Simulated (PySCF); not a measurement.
# C₄H₃ClNP: electronic excitations and core binding energies

Computed with PySCF 2.14.0, with density-fitted response routines of our own, on a single molecule in the gas phase. Atoms are numbered from 0 throughout.

### Step 1. Starting geometry

10 atoms, charge 0, multiplicity 1; geometry from: GFN2-xTB.

Bonds of the start (Å): Cl0–C1 1.73, C1–C2 1.39, C2–C3 1.38, C3–P4 1.74, P4–C5 1.75, C5–N6 1.31, N6–C1 1.31, C2–H7 1.08, C3–H8 1.08, C5–H9 1.09.

### Step 2. TDDFT and polarisability: PBE0/def2-SVPD

What the job is given:

```
{"job": {"kind": "uv", "xc": "PBE0", "basis": "def2-SVPD", "nstates": 8, "ntriplets": 3}, "charge": 0, "multiplicity": 1}
Cl    -0.861686     2.718818     0.052642
C     -0.235362     1.115477     0.172051
C     -1.130328     0.054586     0.280173
C     -0.684697    -1.244248     0.377836
P      0.991773    -1.720422     0.383121
C      1.691667    -0.127482     0.235738
N      1.073934     1.024897     0.151201
H     -2.188869     0.268960     0.286713
H     -1.422066    -2.033916     0.458503
H      2.774516    -0.052016     0.208258
```

With the program's defaults for keys left out, this is: TDDFT PBE0/def2-SVPD, vertical, gas phase, core orbitals frozen in the response.

Command:

```bash
> OMP_NUM_THREADS=1 python probes_run.py task.json out
```

This one command runs all jobs of the session in turn.

**Question.** How long does this first job take on 1 thread of Arm Neoverse V2, shared host, and how much memory does it need?

About 19 s, with a peak of 0.7 GiB.
